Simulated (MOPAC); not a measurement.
**SiICl2F (SMILES F[Si](Cl)(Cl)I): MNDO**

Aim: the adiabatic ionisation energy of SiICl2F at MNDO, from 2 runs. 

The calculation is run with MOPAC 23.2.5.

1 further run of the same task is left out (set aside as unsound or not needed).

## 1. The system as given

SiICl2F has 5 atoms, charge 0, and is taken as a singlet. As SMILES, `F[Si](Cl)(Cl)I`. All atoms were displaced at random from a relaxed shape. The run starts from this shape.

Bond lengths: F1–Si2 1.562 Å, Si2–Cl3 2.003 Å, Si2–Cl4 2.026 Å, Si2–I5 2.405 Å. Angles: F1–Si2–Cl3 109.0°, F1–Si2–Cl4 108.6°, F1–Si2–I5 109.0°, Cl3–Si2–Cl4 110.0°, Cl3–Si2–I5 110.3°, Cl4–Si2–I5 109.9°.

## 2. A geometry optimisation at MNDO

Contents of calc.mop:

```
SINGLET GNORM=0.05 MULLIK BONDS CYCLES=300 DISP MNDO AUX(PRECISION=9) THREADS=1
optimise of Cl2FISi

F      0.805220 +1    -0.495487 +1     1.372281 +1
Si     0.020723 +1    -0.099889 +1     0.081173 +1
Cl    -1.943569 +1    -0.153426 +1     0.470867 +1
Cl     0.474366 +1    -1.424108 +1    -1.383113 +1
I      0.680335 +1     2.114524 +1    -0.586786 +1
```

On the command line:

```
mopac calc.mop
```

calc.out:

```text
MOPAC v23.2.5
MNDO CALCULATION RESULTS
[...]
 *  GNORM      - EXIT WHEN GRADIENT NORM DROPS BELOW 0.050
[...]
           Empirical Formula: F Si Cl2 I  =     5 atoms
      MOLECULAR POINT GROUP   :   Cs
[...]
 CYCLE:     1 TIME:   0.004 TIME LEFT:  2.00D  GRAD.:    81.096 HEAT: -149.0669
[...]
 CYCLE:    16 TIME:   0.000 TIME LEFT:  2.00D  GRAD.:     0.031 HEAT: -153.0700
[...]
     SCF FIELD WAS ACHIEVED
[...]
                              SUM =       -153.07005 KCAL/MOL = FINAL HEAT OF FORMATION
          TOTAL ENERGY            =      -1622.13487 EV
          ELECTRONIC ENERGY       =      -3552.86793 EV
          CORE-CORE REPULSION     =       1930.73306 EV
          COSMO AREA              =        147.48 SQUARE ANGSTROMS
          COSMO VOLUME            =        144.29 CUBIC ANGSTROMS
          GRADIENT NORM           =          0.03102          =       0.01387 PER ATOM
          IONIZATION POTENTIAL    =         11.840099 EV
          HOMO LUMO ENERGIES (EV) =        -11.840 -2.556
          NO. OF FILLED LEVELS    =         16
          MOLECULAR WEIGHT        =        244.8944         POINT GROUP:  Cs
[...]
                             CARTESIAN COORDINATES
   1    F        0.805354531    -0.558542245     1.411097885
   2   Si        0.067290518    -0.070046970     0.108782181
   3   Cl       -1.995415868    -0.147400171     0.484238175
   4   Cl        0.491553875    -1.448962370    -1.414435234
   5    I        0.676694900     2.134834308    -0.605305328
           Empirical Formula: F Si Cl2 I  =     5 atoms
      MOLECULAR POINT GROUP   :   Cs
[...]
              NET ATOMIC CHARGES AND DIPOLE CONTRIBUTIONS
  ATOM NO.   TYPE          CHARGE      No. of ELECS.   s-Pop       p-Pop
    1          F          -0.451468        7.4515     1.86169     5.58978
    2         Si           1.428879        2.5711     1.02597     1.54515
    3         Cl          -0.416560        7.4166     1.98711     5.42945
    4         Cl          -0.416548        7.4165     1.98711     5.42943
    5          I          -0.144304        7.1443     1.98071     5.16360
 DIPOLE           X         Y         Z       TOTAL
 POINT-CHG.     1.255     2.445    -0.033     2.748
 HYBRID        -0.158    -1.362     0.727     1.552
 SUM            1.097     1.083     0.694     1.691
[...]
 * JOB ENDED NORMALLY *
[...]
```

Wall time 0.04 s (1 thread of Intel Xeon 6975P-C (Granite Rapids), shared host).

The path in brief:

```tsv
step	energy from the first frame kept (eV)	largest force (eV/Å)
0	0.0000	2.1182
1	-0.1451	1.1909
2	-0.1620	0.4825
3	-0.1634	0.6548
4	-0.1711	0.1163
5	-0.1723	0.0700
6	-0.1730	0.0287
7	-0.1732	0.0270
8	-0.1733	0.0299
9	-0.1735	0.0261
10	-0.1736	0.0114
11	-0.1736	0.0084
12	-0.1736	0.0067
13	-0.1736	0.0040
14	-0.1736	0.0023
15	-0.1736	0.0009
```

After the run. Bond lengths: F1–Si2 1.575 Å, Si2–Cl3 2.098 Å, Si2–Cl4 2.098 Å, Si2–I5 2.396 Å. Angles: F1–Si2–Cl3 107.5°, F1–Si2–Cl4 107.6°, F1–Si2–I5 114.4°, Cl3–Si2–Cl4 107.7°, Cl3–Si2–I5 109.7°, Cl4–Si2–I5 109.7°.

## 3. The doublet cation: a geometry optimisation at MNDO

Contents of run.mop:

```
GNORM=0.05 CYCLES=300 DISP CHARGE=1 MNDO AUX(PRECISION=6) THREADS=1


F      0.805355 1    -0.558542 1     1.411098 1
Si     0.067291 1    -0.070047 1     0.108782 1
Cl    -1.995416 1    -0.147400 1     0.484238 1
Cl     0.491554 1    -1.448962 1    -1.414435 1
I      0.676695 1     2.134834 1    -0.605305 1
```

On the command line:

```
mopac run.mop
```

run.out:

```text
MOPAC v23.2.5
MNDO CALCULATION RESULTS
[...]
 *  GNORM      - EXIT WHEN GRADIENT NORM DROPS BELOW 0.050
[...]
           Empirical Formula: F Si Cl2 I  =     5 atoms
      MOLECULAR POINT GROUP   :   Cs
[...]
 CYCLE:     1 TIME:   0.000 TIME LEFT:  2.00D  GRAD.:   118.539 HEAT:  95.01894
[...]
 CYCLE:    27 TIME:   0.000 TIME LEFT:  2.00D  GRAD.:     0.041 HEAT:  79.06055
[...]
     SCF FIELD WAS ACHIEVED
[...]
                              SUM =         79.06055 KCAL/MOL = FINAL HEAT OF FORMATION
          TOTAL ENERGY            =      -1612.06873 EV
          ELECTRONIC ENERGY       =      -3501.01613 EV
          CORE-CORE REPULSION     =       1888.94740 EV
          COSMO AREA              =        150.16 SQUARE ANGSTROMS
          COSMO VOLUME            =        148.64 CUBIC ANGSTROMS
          GRADIENT NORM           =          0.04075          =       0.01823 PER ATOM
          IONIZATION POTENTIAL    =         17.009121 EV
          ALPHA SOMO LUMO (EV)    =        -17.642 -8.331
          BETA  SOMO LUMO (EV)    =        -17.009 -8.296
          NO. OF ALPHA ELECTRONS  =         16
          NO. OF BETA  ELECTRONS  =         15
          MOLECULAR WEIGHT        =        244.8944         POINT GROUP:  Cs
[...]
                             CARTESIAN COORDINATES
   1    F        0.836460824    -0.596726181     1.478825111
   2   Si       -0.028330692    -0.403795031     0.213109715
   3   Cl       -2.021871430    -0.010536341     0.521382575
   4   Cl        0.601752872    -1.381119936    -1.481529841
   5    I        0.665380872     2.198418317    -0.664759361
           Empirical Formula: F Si Cl2 I  =     5 atoms
      MOLECULAR POINT GROUP   :   Cs
[...]
              NET ATOMIC CHARGES AND DIPOLE CONTRIBUTIONS
  ATOM NO.   TYPE          CHARGE      No. of ELECS.   s-Pop       p-Pop
    1          F          -0.406272        7.4063     1.85147     5.55480
    2         Si           1.687460        2.3125     0.98732     1.32522
    3         Cl          -0.244564        7.2446     1.98833     5.25624
    4         Cl          -0.244761        7.2448     1.98833     5.25643
    5          I           0.208137        6.7919     1.99364     4.79822
 DIPOLE           X         Y         Z       TOTAL
 POINT-CHG.    -0.494    -2.334     0.960     2.572
 HYBRID         0.359    -0.142     0.568     0.687
 SUM           -0.135    -2.476     1.528     2.913
[...]
                    (S**2)  =    0.755001
[...]
 * JOB ENDED NORMALLY *
[...]
```

Run time: 0.06 s. Hardware: 1 thread of Intel Xeon 6975P-C (Granite Rapids), shared host.

Step by step:

```tsv
step	energy from the first frame kept (eV)	largest force (eV/Å)
0	0.0000	4.3974
2	-0.4798	3.5882
4	-0.6578	0.8014
6	-0.6785	0.1468
8	-0.6863	0.1041
10	-0.6886	0.0747
12	-0.6906	0.0908
14	-0.6919	0.0187
16	-0.6920	0.0061
18	-0.6920	0.0072
20	-0.6920	0.0026
22	-0.6920	0.0031
24	-0.6920	0.0017
26	-0.6920	0.0013
```

After the run. Bond lengths: F1–Si2 1.545 Å, Si2–Cl3 2.055 Å, Si2–Cl4 2.055 Å, Si2–I5 2.833 Å. Angles: F1–Si2–Cl3 116.4°, F1–Si2–Cl4 116.4°, F1–Si2–I5 103.4°, Cl3–Si2–Cl4 120.8°, Cl3–Si2–I5 96.2°, Cl4–Si2–I5 96.1°.

## 4. Outcome

Level: MNDO.

```
                                                               quantity            value
                                   run 1, MNDO: total energy at the end     -59.61236 Eh
                                             run 1, MNDO: dipole moment           1.69 D
                                               run 1, MNDO: HOMO energy        -11.84 eV
                                               run 1, MNDO: LUMO energy         -2.56 eV
                                             run 1, MNDO: HOMO–LUMO gap          9.28 eV
                                         run 1, MNDO: heat of formation  -153.1 kcal/mol
                                doublet cation: total energy at the end     -59.24243 Eh
                             doublet cation: HOMO energy (over α and β)        -17.01 eV
                             doublet cation: LUMO energy (over α and β)         -8.33 eV
                                      doublet cation: heat of formation    79.1 kcal/mol
                                                   doublet cation: ⟨S²⟩            0.755
adiabatic ionisation energy (to the doublet cation, no zero-point term)        10.066 eV
```

What this shows: The adiabatic ionisation energy (to the doublet cation, no zero-point term) is 10.07 eV (971 kJ/mol). The optimisation (run 1, MNDO) took 15 steps and changed the energy by -0.174 eV. The optimisation (doublet cation) took 26 steps and changed the energy by -0.692 eV.
